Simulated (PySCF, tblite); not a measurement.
# C3H7BO3: tautomers, NMR shifts, part 3 of 4

tblite 0.8.0 and PySCF 2.14.0. Atoms count from 0. Earlier steps stand in the parts before.

### 21 NMR shifts (C3H7BO3, C/C(O)=C/B(O)O): GIAO PBE0/pcSseg-1

Job settings and geometry (Å):

```
{"job": {"kind": "nmr", "xc": "PBE0", "basis": "pcSseg-1", "pop": false}, "charge": 0, "multiplicity": 1}
C     -2.256113    -0.336700     0.354447
C     -0.892942     0.063931    -0.102135
O     -0.949105     0.880206    -1.155198
C      0.269051    -0.349797     0.473227
B      1.648598     0.079418    -0.047426
O      1.692612     0.943767    -1.127639
O      2.854970    -0.319462     0.456717
H     -2.845835     0.560770     0.597915
H     -2.784680    -0.849739    -0.464203
H     -2.216846    -0.995126     1.229920
H     -0.034024     1.110873    -1.413396
H      0.165264    -1.019162     1.331551
H      2.591834     1.155036    -1.399612
H      2.762711    -0.918234     1.202343
```

Level: GIAO PBE0/pcSseg-1 NMR shielding, non-relativistic, gas phase.

Output:

```text
coarse grid: 11944 points
cycle   1  E = -368.4790833324  dE =  1.035e+00  |g| = 9.857e-01  |ddm| = 3.235e+00
cycle   2  E = -368.3465865232  dE =  1.325e-01  |g| = 1.326e+00  |ddm| = 1.511e+00
cycle   3  E = -368.6536432407  dE = -3.071e-01  |g| = 1.181e-01  |ddm| = 9.492e-01
cycle   4  E = -368.6566623696  dE = -3.019e-03  |g| = 3.742e-02  |ddm| = 1.221e-01
cycle   5  E = -368.6569656241  dE = -3.033e-04  |g| = 1.318e-02  |ddm| = 3.818e-02
cycle   6  E = -368.6569960325  dE = -3.041e-05  |g| = 4.325e-03  |ddm| = 1.247e-02
cycle   7  E = -368.6569998898  dE = -3.857e-06  |g| = 8.678e-04  |ddm| = 3.772e-03
final grid: 116064 points
cycle   8  E = -368.7236600955  dE = -3.620e-05  |g| = 1.010e-02  |ddm| = 2.635e-02
cycle   9  E = -368.7236380456  dE =  2.205e-05  |g| = 1.481e-02  |ddm| = 1.687e-02
cycle  10  E = -368.7236802240  dE = -4.218e-05  |g| = 1.042e-03  |ddm| = 1.043e-02
cycle  11  E = -368.7236804356  dE = -2.116e-07  |g| = 2.833e-04  |ddm| = 9.755e-04
cycle  12  E = -368.7236804480  dE = -1.248e-08  |g| = 1.525e-04  |ddm| = 3.169e-04
cycle  13  E = -368.7236804533  dE = -5.243e-09  |g| = 2.235e-05  |ddm| = 1.309e-04
cycle  14  E = -368.7236804534  dE = -1.221e-10  |g| = 8.516e-06  |ddm| = 2.823e-05
converged SCF energy = -368.7236804534

GIAO shielding tensors (ppm)
atom      isotropic    diamagn.    paramagn.     s11        s22        s33       span
  0 C      159.205     247.686     -88.481    138.506    151.520    187.590     49.084
  1 C        0.242     252.902    -252.660   -123.512     15.940    108.297    231.809
  2 O      159.088     394.131    -235.043     46.751    154.491    276.022    229.271
  3 C       99.129     262.534    -163.405     14.354    131.271    151.762    137.408
  4 B       73.030     194.713    -121.683     52.886     73.664     92.541     39.656
  5 O      234.170     391.479    -157.309    158.205    269.475    274.832    116.627
  6 O      217.946     386.657    -168.711    125.068    262.081    266.689    141.621
  7 H       29.240      27.811       1.429     25.816     27.345     34.558      8.742
  8 H       29.220      27.832       1.388     25.853     27.275     34.531      8.678
  9 H       29.785      29.553       0.231     25.741     29.346     34.267      8.526
 10 H       21.656      33.011     -11.355     10.193     20.263     34.511     24.318
 11 H       27.627      34.897      -7.270     24.990     26.786     31.106      6.116
 12 H       27.606      30.292      -2.686     21.174     23.428     38.216     17.042
 13 H       27.851      32.018      -4.167     21.337     25.158     37.058     15.721
```

Wall time 23 s (1 thread of Intel Xeon at 2.70GHz, shared host); peak memory 0.73 GiB.

Shifts follow as δ = σ(reference) − σ, with reference shieldings (ppm) from runs at the same level and on the same kind of geometry: 1H TMS 31.27, 13C TMS 184.4, 17O H2O 334.6, 11B BF3·OEt2 100.7. The references are single molecules in the gas phase, so shifts against H2O, NH3, PH3, H3PO4 or CFCl3 are not on the usual liquid scales and can be off by tens of ppm. Atoms listed in one row are averaged.

| atoms | environment | σ (ppm) | δ (ppm) | δ scaled to CDCl3 |
| --- | --- | --- | --- | --- |
| C1 | alkene carbon bearing oxygen | 0.2 | 184.2 | 178.3 |
| C3 | β carbon of an enol-ether or enamine type C=C | 99.1 | 85.3 | 82.3 |
| C0 | allylic methyl carbon | 159.2 | 25.2 | 24.0 |
| H10 | hydrogen on an enol oxygen | 21.66 | 9.61 | – |
| H11 | hydrogen on a β carbon of an enol-ether or enamine type C=C | 27.63 | 3.64 | 3.67 |
| H12, H13 | hydrogen on an oxygen bonded to B | 27.73 | 3.54 | – |
| H7, H8, H9 | hydrogen on an allylic methyl carbon | 29.41 | 1.85 | 1.97 |
| O2 | enol oxygen | 159.1 | 175.5 | – |
| O5, O6 | oxygen bonded to B, H | 226.1 | 108.5 | – |
| B4 | boron bonded to C, 2 O | 73.0 | 27.7 | – |

The scaled column applies a straight-line fit of computed shieldings to shifts measured in CDCl3 (root-mean-square error 0.21 ppm for H, 2.0 ppm for C).

### 22 NMR shifts: GIAO PBE0/pcSseg-1

Job settings and geometry (Å):

```
{"job": {"kind": "nmr", "xc": "PBE0", "basis": "pcSseg-1", "pop": false}, "charge": 0, "multiplicity": 1}
C     -1.699743    -0.361794     0.748591
C     -1.236992     0.143946    -0.594073
O     -1.792885     1.054613    -1.161804
C     -0.012489    -0.519265    -1.183008
B      1.297917     0.218100    -0.690148
O      1.466055     0.380422     0.655761
O      2.184785     0.654172    -1.624934
H     -2.022479    -1.412118     0.663118
H     -2.532559     0.252963     1.112212
H     -0.862058    -0.335706     1.462604
H     -0.067426    -0.468315    -2.278577
H      0.051560    -1.573285    -0.864475
H      2.263352     0.847163     0.923137
H      2.958804     1.112168    -1.283473
```

Level: GIAO PBE0/pcSseg-1 NMR shielding, non-relativistic, gas phase.

Output:

```text
coarse grid: 11944 points
cycle   1  E = -368.4113311544  dE =  9.976e-01  |g| = 1.132e+00  |ddm| = 3.204e+00
cycle   2  E = -367.9609061403  dE =  4.504e-01  |g| = 1.924e+00  |ddm| = 2.726e+00
cycle   3  E = -368.6312903809  dE = -6.704e-01  |g| = 3.264e-01  |ddm| = 2.138e+00
cycle   4  E = -368.6519522373  dE = -2.066e-02  |g| = 7.310e-02  |ddm| = 2.761e-01
cycle   5  E = -368.6527358256  dE = -7.836e-04  |g| = 2.404e-02  |ddm| = 6.183e-02
cycle   6  E = -368.6528557116  dE = -1.199e-04  |g| = 4.765e-03  |ddm| = 1.884e-02
cycle   7  E = -368.6528599251  dE = -4.214e-06  |g| = 1.227e-03  |ddm| = 4.255e-03
final grid: 116064 points
cycle   8  E = -368.7212725810  dE = -1.975e-05  |g| = 1.366e-02  |ddm| = 2.146e-02
cycle   9  E = -368.7211819864  dE =  9.059e-05  |g| = 2.591e-02  |ddm| = 2.747e-02
cycle  10  E = -368.7213072491  dE = -1.253e-04  |g| = 2.381e-03  |ddm| = 1.965e-02
cycle  11  E = -368.7213083146  dE = -1.066e-06  |g| = 2.606e-04  |ddm| = 1.763e-03
cycle  12  E = -368.7213083228  dE = -8.198e-09  |g| = 1.386e-04  |ddm| = 2.521e-04
cycle  13  E = -368.7213083266  dE = -3.820e-09  |g| = 1.969e-05  |ddm| = 1.008e-04
cycle  14  E = -368.7213083267  dE = -6.196e-11  |g| = 1.111e-05  |ddm| = 2.316e-05
converged SCF energy = -368.7213083267

GIAO shielding tensors (ppm)
atom      isotropic    diamagn.    paramagn.     s11        s22        s33       span
  0 C      151.264     253.217    -101.953    130.052    134.476    189.265     59.214
  1 C      -23.421     248.781    -272.202   -109.633    -60.506     99.875    209.509
  2 O     -341.752     399.419    -741.171   -915.810   -420.963    311.516   1227.326
  3 C      149.511     256.924    -107.412    121.389    144.052    183.092     61.703
  4 B       72.626     194.822    -122.196     59.810     65.353     92.715     32.905
  5 O      213.728     390.139    -176.411    126.591    255.933    258.659    132.069
  6 O      207.117     383.217    -176.100    119.456    246.821    255.073    135.616
  7 H       29.213      29.362      -0.149     26.285     28.496     32.859      6.574
  8 H       29.529      29.426       0.103     26.560     27.472     34.555      7.995
  9 H       28.328      31.236      -2.908     24.702     29.346     30.937      6.235
 10 H       29.268      30.905      -1.637     26.369     28.279     33.156      6.786
 11 H       29.012      31.969      -2.957     26.296     29.194     31.546      5.249
 12 H       28.304      31.440      -3.136     22.826     23.709     38.377     15.551
 13 H       28.182      29.799      -1.617     22.759     23.633     38.154     15.396
```

It took 28 s on 1 thread of Intel Xeon at 2.70GHz, shared host; peak memory 0.77 GiB.

### 23 NMR shifts (C3H7BO3, C=C(O)CB(O)O): GIAO PBE0/pcSseg-1

Job settings and geometry (Å):

```
{"job": {"kind": "nmr", "xc": "PBE0", "basis": "pcSseg-1", "pop": false}, "charge": 0, "multiplicity": 1}
C      1.974123     0.149724    -1.025998
C      1.133129    -0.200214    -0.042663
O      1.104625    -1.434005     0.518489
C      0.101896     0.683225     0.572390
B     -1.383395     0.199182     0.323550
O     -1.661974    -0.508126    -0.806328
O     -2.323348     0.555801     1.247311
H      1.952061     1.155876    -1.443416
H      2.692817    -0.561655    -1.443494
H      1.747970    -1.993460     0.069077
H      0.265709     0.741438     1.661460
H      0.199537     1.708313     0.181428
H     -2.579917    -0.774238    -0.910672
H     -3.221825     0.277363     1.046787
```

Method: GIAO PBE0/pcSseg-1 NMR shielding, non-relativistic, gas phase.

Output:

```text
coarse grid: 11944 points
cycle   1  E = -368.4374201620  dE =  1.026e+00  |g| = 1.018e+00  |ddm| = 3.260e+00
cycle   2  E = -368.3095484152  dE =  1.279e-01  |g| = 1.347e+00  |ddm| = 1.550e+00
cycle   3  E = -368.6261505708  dE = -3.166e-01  |g| = 1.031e-01  |ddm| = 9.241e-01
cycle   4  E = -368.6281731579  dE = -2.023e-03  |g| = 3.829e-02  |ddm| = 1.002e-01
cycle   5  E = -368.6284756765  dE = -3.025e-04  |g| = 1.457e-02  |ddm| = 3.758e-02
cycle   6  E = -368.6285171129  dE = -4.144e-05  |g| = 4.109e-03  |ddm| = 1.394e-02
cycle   7  E = -368.6285208906  dE = -3.778e-06  |g| = 7.273e-04  |ddm| = 3.496e-03
final grid: 116064 points
cycle   8  E = -368.6967834232  dE = -3.506e-05  |g| = 1.003e-02  |ddm| = 2.186e-02
cycle   9  E = -368.6967651807  dE =  1.824e-05  |g| = 1.417e-02  |ddm| = 1.580e-02
cycle  10  E = -368.6968033166  dE = -3.814e-05  |g| = 9.617e-04  |ddm| = 9.186e-03
cycle  11  E = -368.6968034966  dE = -1.801e-07  |g| = 2.438e-04  |ddm| = 8.884e-04
cycle  12  E = -368.6968035048  dE = -8.192e-09  |g| = 1.332e-04  |ddm| = 2.564e-04
cycle  13  E = -368.6968035088  dE = -4.015e-09  |g| = 2.226e-05  |ddm| = 1.116e-04
cycle  14  E = -368.6968035089  dE = -1.163e-10  |g| = 7.733e-06  |ddm| = 2.411e-05
converged SCF energy = -368.6968035089

GIAO shielding tensors (ppm)
atom      isotropic    diamagn.    paramagn.     s11        s22        s33       span
  0 C      100.458     256.311    -155.852     15.056    142.437    143.882    128.827
  1 C       16.561     253.398    -236.837   -101.847     41.340    110.189    212.035
  2 O      193.229     391.060    -197.831    120.782    217.338    241.566    120.784
  3 C      161.699     251.048     -89.349    148.267    151.249    185.581     37.314
  4 B       70.744     194.213    -123.469     53.560     65.812     92.860     39.300
  5 O      210.299     387.648    -177.348    121.138    250.514    259.246    138.108
  6 O      210.220     383.759    -173.538    121.217    247.953    261.490    140.272
  7 H       27.512      31.598      -4.087     25.125     25.526     31.884      6.760
  8 H       27.500      30.574      -3.074     24.588     25.706     32.208      7.619
  9 H       27.470      32.450      -4.979     21.437     25.052     35.923     14.486
 10 H       29.496      29.892      -0.395     25.575     28.744     34.169      8.594
 11 H       29.827      31.099      -1.272     25.865     29.576     34.039      8.174
 12 H       28.366      30.700      -2.333     23.099     23.578     38.422     15.323
 13 H       28.375      29.642      -1.268     23.055     23.569     38.501     15.446
```

It took 25 s on 1 thread of Intel Xeon at 2.70GHz, shared host; peak memory 0.76 GiB.

Shifts follow as δ = σ(reference) − σ, with reference shieldings (ppm) from runs at the same level and on the same kind of geometry: 1H TMS 31.27, 13C TMS 184.4, 17O H2O 334.6, 11B BF3·OEt2 100.7. The references are single molecules in the gas phase, so shifts against H2O, NH3, PH3, H3PO4 or CFCl3 are not on the usual liquid scales and can be off by tens of ppm. Atoms listed in one row are averaged.

| atoms | environment | σ (ppm) | δ (ppm) | δ scaled to CDCl3 |
| --- | --- | --- | --- | --- |
| C1 | alkene carbon bearing oxygen | 16.6 | 167.8 | 162.5 |
| C0 | β carbon of an enol-ether or enamine type C=C | 100.5 | 83.9 | 81.0 |
| C3 | allylic sp3 CH2 bonded to B | 161.7 | 22.7 | 21.5 |
| H9 | hydrogen on an enol oxygen | 27.47 | 3.80 | – |
| H8 | hydrogen on a β carbon of an enol-ether or enamine type C=C | 27.50 | 3.77 | 3.79 |
| H7 | hydrogen on a β carbon of an enol-ether or enamine type C=C | 27.51 | 3.76 | 3.78 |
| H12, H13 | hydrogen on an oxygen bonded to B | 28.37 | 2.90 | – |
| H10, H11 | hydrogen on an allylic sp3 CH2 bonded to B | 29.66 | 1.61 | 1.74 |
| O2 | enol oxygen | 193.2 | 141.3 | – |
| O5, O6 | oxygen bonded to B, H | 210.3 | 124.3 | – |
| B4 | boron bonded to C, 2 O | 70.7 | 30.0 | – |

The scaled column applies a straight-line fit of computed shieldings to shifts measured in CDCl3 (root-mean-square error 0.21 ppm for H, 2.0 ppm for C).

### 24 Spectra of the species

Job settings and geometry (Å):

```
{"job": {"kind": "ta", "tautomers": ["C=C(O)CB(O)O", "CC(O)=CB(O)O"], "geom": {"xc": "PBE0", "basis": "def2-SVP", "d3": "d3bj", "grid": 1}, "level": {"xc": "PBE0", "basis": "def2-TZVP", "d3": "d3bj", "solvents": ["diethylether", "benzonitrile"]}, "spectra": true}, "charge": 0, "multiplicity": 1}
C     -1.699743    -0.361794     0.748591
C     -1.236992     0.143946    -0.594073
O     -1.792885     1.054613    -1.161804
C     -0.012489    -0.519265    -1.183008
B      1.297917     0.218100    -0.690148
O      1.466055     0.380422     0.655761
O      2.184785     0.654172    -1.624934
H     -2.022479    -1.412118     0.663118
H     -2.532559     0.252963     1.112212
H     -0.862058    -0.335706     1.462604
H     -0.067426    -0.468315    -2.278577
H      0.051560    -1.573285    -0.864475
H      2.263352     0.847163     0.923137
H      2.958804     1.112168    -1.283473
```

Output:

```text
nmr C/C(O)=C/B(O)O +0: GIAO PBE0/pcSseg-1 NMR shielding, non-relativistic, gas phase
nmr CC(=O)CB(O)O +0: GIAO PBE0/pcSseg-1 NMR shielding, non-relativistic, gas phase
nmr C=C(O)CB(O)O +0: GIAO PBE0/pcSseg-1 NMR shielding, non-relativistic, gas phase
```

Wall time 76 s (1 thread of Intel Xeon at 2.70GHz, shared host); peak memory 0.76 GiB.

This step only lists the spectra that were run on the species above.

### 25 Single point (C₃H₇BO₃): BLYP-D3(BJ)/pcseg-1

Geometry: PBE0-D3(BJ)/def2-SVP.

Settings changed since step 24:

```diff
@@ -1,2 +1,2 @@
-{"job": {"kind": "ta", "tautomers": ["C=C(O)CB(O)O", "CC(O)=CB(O)O"], "geom": {"xc": "PBE0", "basis": "def2-SVP", "d3": "d3bj", "grid": 1}, "level": {"xc": "PBE0", "basis": "def2-TZVP", "d3": "d3bj", "solvents": ["diethylether", "benzonitrile"]}, "spectra": true}, "charge": 0, "multiplicity": 1}
+{"job": {"kind": "sp", "xc": "BLYP", "basis": "pcseg-1", "d3": "d3bj", "grid": 2, "scf": {"damp": 0.5}}, "charge": 0, "multiplicity": 1}
 C     -1.699743    -0.361794     0.748591
```

Output:

```text
damping 0.50 in the first 6 cycles
final grid: 116064 points
cycle   1  E = -368.7000334037  dE =  9.382e-01  |g| = 1.273e+00  |ddm| = 3.739e+00
cycle   2  E = -368.9027600966  dE = -2.027e-01  |g| = 7.924e-01  |ddm| = 1.679e+00
cycle   3  E = -368.9356046414  dE = -3.284e-02  |g| = 6.514e-01  |ddm| = 1.175e+00
cycle   4  E = -368.9398067849  dE = -4.202e-03  |g| = 6.413e-01  |ddm| = 1.185e+00
cycle   5  E = -368.9472272328  dE = -7.420e-03  |g| = 6.051e-01  |ddm| = 1.131e+00
cycle   6  E = -368.2349386082  dE =  7.123e-01  |g| = 1.921e+00  |ddm| = 3.135e+00
cycle   7  E = -366.7250714566  dE =  1.510e+00  |g| = 3.221e+00  |ddm| = 4.726e+00
cycle   8  E = -368.9843624253  dE = -2.259e+00  |g| = 3.757e-01  |ddm| = 2.403e+00
cycle   9  E = -369.0032575511  dE = -1.890e-02  |g| = 2.839e-01  |ddm| = 7.109e-01
cycle  10  E = -369.0194012804  dE = -1.614e-02  |g| = 6.675e-02  |ddm| = 2.298e-01
cycle  11  E = -369.0201747346  dE = -7.735e-04  |g| = 2.616e-02  |ddm| = 6.523e-02
cycle  12  E = -369.0203297579  dE = -1.550e-04  |g| = 4.050e-03  |ddm| = 2.963e-02
cycle  13  E = -369.0203323814  dE = -2.623e-06  |g| = 2.018e-03  |ddm| = 4.435e-03
cycle  14  E = -369.0203331662  dE = -7.848e-07  |g| = 2.735e-04  |ddm| = 1.658e-03
cycle  15  E = -369.0203331804  dE = -1.425e-08  |g| = 1.188e-04  |ddm| = 4.525e-04
cycle  16  E = -369.0203331840  dE = -3.567e-09  |g| = 1.867e-05  |ddm| = 1.552e-04
converged SCF energy = -369.0203331840
```

It took 22 s on 1 thread of Intel Xeon at 2.70GHz, shared host.

### 26 Single point (C3H7BO3): BLYP-D3(BJ)/pcseg-1 in toluene

Geometry: PBE0-D3(BJ)/def2-SVP.

Settings changed since step 25:

```diff
@@ -1,2 +1,2 @@
-{"job": {"kind": "sp", "xc": "BLYP", "basis": "pcseg-1", "d3": "d3bj", "grid": 2, "scf": {"damp": 0.5}}, "charge": 0, "multiplicity": 1}
+{"job": {"kind": "sp", "xc": "BLYP", "basis": "pcseg-1", "d3": "d3bj", "grid": 2, "solvent": "toluene", "scf": {"damp": 0.5}}, "charge": 0, "multiplicity": 1}
 C     -1.699743    -0.361794     0.748591
```

Output:

```text
damping 0.50 in the first 6 cycles
final grid: 116064 points
cycle   1  E = -368.7200575400  dE =  9.185e-01  |g| = 1.259e+00  |ddm| = 3.738e+00
cycle   2  E = -368.9274558287  dE = -2.074e-01  |g| = 7.394e-01  |ddm| = 1.555e+00
cycle   3  E = -368.9641444600  dE = -3.669e-02  |g| = 5.734e-01  |ddm| = 1.012e+00
cycle   4  E = -368.9757929880  dE = -1.165e-02  |g| = 5.239e-01  |ddm| = 9.561e-01
cycle   5  E = -368.9851486310  dE = -9.356e-03  |g| = 4.716e-01  |ddm| = 8.578e-01
cycle   6  E = -368.6048558383  dE =  3.803e-01  |g| = 1.440e+00  |ddm| = 1.979e+00
cycle   7  E = -367.5527877626  dE =  1.052e+00  |g| = 2.652e+00  |ddm| = 3.388e+00
cycle   8  E = -369.0175612466  dE = -1.465e+00  |g| = 2.126e-01  |ddm| = 1.867e+00
cycle   9  E = -369.0247938632  dE = -7.233e-03  |g| = 1.408e-01  |ddm| = 3.722e-01
cycle  10  E = -369.0286738077  dE = -3.880e-03  |g| = 3.524e-02  |ddm| = 1.090e-01
cycle  11  E = -369.0288877177  dE = -2.139e-04  |g| = 1.484e-02  |ddm| = 3.181e-02
cycle  12  E = -369.0289353775  dE = -4.766e-05  |g| = 2.622e-03  |ddm| = 1.523e-02
cycle  13  E = -369.0289365494  dE = -1.172e-06  |g| = 1.061e-03  |ddm| = 2.440e-03
cycle  14  E = -369.0289367485  dE = -1.990e-07  |g| = 2.769e-04  |ddm| = 8.531e-04
cycle  15  E = -369.0289367634  dE = -1.493e-08  |g| = 9.926e-05  |ddm| = 3.412e-04
cycle  16  E = -369.0289367657  dE = -2.269e-09  |g| = 2.463e-05  |ddm| = 1.089e-04
converged SCF energy = -369.0289367657
```

Run time: 16 s. Hardware: 1 thread of Intel Xeon at 2.70GHz, shared host.

### 27 Single point (C₃H₇BO₃, C/C(O)=C/B(O)O): BLYP-D3(BJ)/pcseg-1

Geometry: PBE0-D3(BJ)/def2-SVP.

Job settings and geometry (Å):

```
{"job": {"kind": "sp", "xc": "BLYP", "basis": "pcseg-1", "d3": "d3bj", "grid": 2, "scf": {"damp": 0.5}}, "charge": 0, "multiplicity": 1}
C     -2.256113    -0.336700     0.354447
C     -0.892942     0.063931    -0.102135
O     -0.949105     0.880206    -1.155198
C      0.269051    -0.349797     0.473227
B      1.648598     0.079418    -0.047426
O      1.692612     0.943767    -1.127639
O      2.854970    -0.319462     0.456717
H     -2.845835     0.560770     0.597915
H     -2.784680    -0.849739    -0.464203
H     -2.216846    -0.995126     1.229920
H     -0.034024     1.110873    -1.413396
H      0.165264    -1.019162     1.331551
H      2.591834     1.155036    -1.399612
H      2.762711    -0.918234     1.202343
```

Output:

```text
damping 0.50 in the first 6 cycles
final grid: 116064 points
cycle   1  E = -368.7601083749  dE =  9.579e-01  |g| = 1.152e+00  |ddm| = 3.795e+00
cycle   2  E = -368.9788542701  dE = -2.187e-01  |g| = 4.760e-01  |ddm| = 1.166e+00
cycle   3  E = -369.0095995780  dE = -3.075e-02  |g| = 2.365e-01  |ddm| = 4.852e-01
cycle   4  E = -369.0174109647  dE = -7.811e-03  |g| = 1.289e-01  |ddm| = 2.854e-01
cycle   5  E = -369.0196244164  dE = -2.213e-03  |g| = 7.045e-02  |ddm| = 1.531e-01
cycle   6  E = -369.0155665574  dE =  4.058e-03  |g| = 1.537e-01  |ddm| = 1.901e-01
cycle   7  E = -368.9960793564  dE =  1.949e-02  |g| = 3.295e-01  |ddm| = 4.138e-01
cycle   8  E = -369.0205192086  dE = -2.444e-02  |g| = 2.619e-02  |ddm| = 2.973e-01
cycle   9  E = -369.0206860392  dE = -1.668e-04  |g| = 2.411e-03  |ddm| = 2.886e-02
cycle  10  E = -369.0206864647  dE = -4.254e-07  |g| = 2.147e-03  |ddm| = 3.864e-03
cycle  11  E = -369.0206873652  dE = -9.005e-07  |g| = 4.391e-04  |ddm| = 1.713e-03
cycle  12  E = -369.0206874022  dE = -3.707e-08  |g| = 1.081e-04  |ddm| = 3.980e-04
cycle  13  E = -369.0206874051  dE = -2.859e-09  |g| = 3.584e-05  |ddm| = 1.116e-04
converged SCF energy = -369.0206874051
```

Wall time 19 s (1 thread of Intel Xeon at 2.70GHz, shared host).

### 28 Single point (C3H7BO3, C/C(O)=C/B(O)O): BLYP-D3(BJ)/pcseg-1 in toluene

Geometry: PBE0-D3(BJ)/def2-SVP.

Settings changed since step 27:

```diff
@@ -1,2 +1,2 @@
-{"job": {"kind": "sp", "xc": "BLYP", "basis": "pcseg-1", "d3": "d3bj", "grid": 2, "scf": {"damp": 0.5}}, "charge": 0, "multiplicity": 1}
+{"job": {"kind": "sp", "xc": "BLYP", "basis": "pcseg-1", "d3": "d3bj", "grid": 2, "solvent": "toluene", "scf": {"damp": 0.5}}, "charge": 0, "multiplicity": 1}
 C     -2.256113    -0.336700     0.354447
```

Output:

```text
damping 0.50 in the first 6 cycles
final grid: 116064 points
cycle   1  E = -368.7689467228  dE =  9.494e-01  |g| = 1.146e+00  |ddm| = 3.795e+00
cycle   2  E = -368.9854351938  dE = -2.165e-01  |g| = 4.674e-01  |ddm| = 1.141e+00
cycle   3  E = -369.0155432025  dE = -3.011e-02  |g| = 2.276e-01  |ddm| = 4.676e-01
cycle   4  E = -369.0229262927  dE = -7.383e-03  |g| = 1.205e-01  |ddm| = 2.676e-01
cycle   5  E = -369.0249128564  dE = -1.987e-03  |g| = 6.393e-02  |ddm| = 1.394e-01
cycle   6  E = -369.0217286724  dE =  3.184e-03  |g| = 1.371e-01  |ddm| = 1.680e-01
cycle   7  E = -369.0070621080  dE =  1.467e-02  |g| = 2.889e-01  |ddm| = 3.588e-01
cycle   8  E = -369.0256856050  dE = -1.862e-02  |g| = 2.052e-02  |ddm| = 2.544e-01
cycle   9  E = -369.0257849615  dE = -9.936e-05  |g| = 1.621e-03  |ddm| = 2.154e-02
cycle  10  E = -369.0257851530  dE = -1.915e-07  |g| = 1.454e-03  |ddm| = 2.520e-03
cycle  11  E = -369.0257855602  dE = -4.072e-07  |g| = 2.942e-04  |ddm| = 1.140e-03
cycle  12  E = -369.0257855764  dE = -1.623e-08  |g| = 7.904e-05  |ddm| = 2.640e-04
cycle  13  E = -369.0257855780  dE = -1.592e-09  |g| = 2.358e-05  |ddm| = 8.150e-05
converged SCF energy = -369.0257855780
```

Run time: 14 s. Hardware: 1 thread of Intel Xeon at 2.70GHz, shared host.

(Continued in part 4 of 4.)
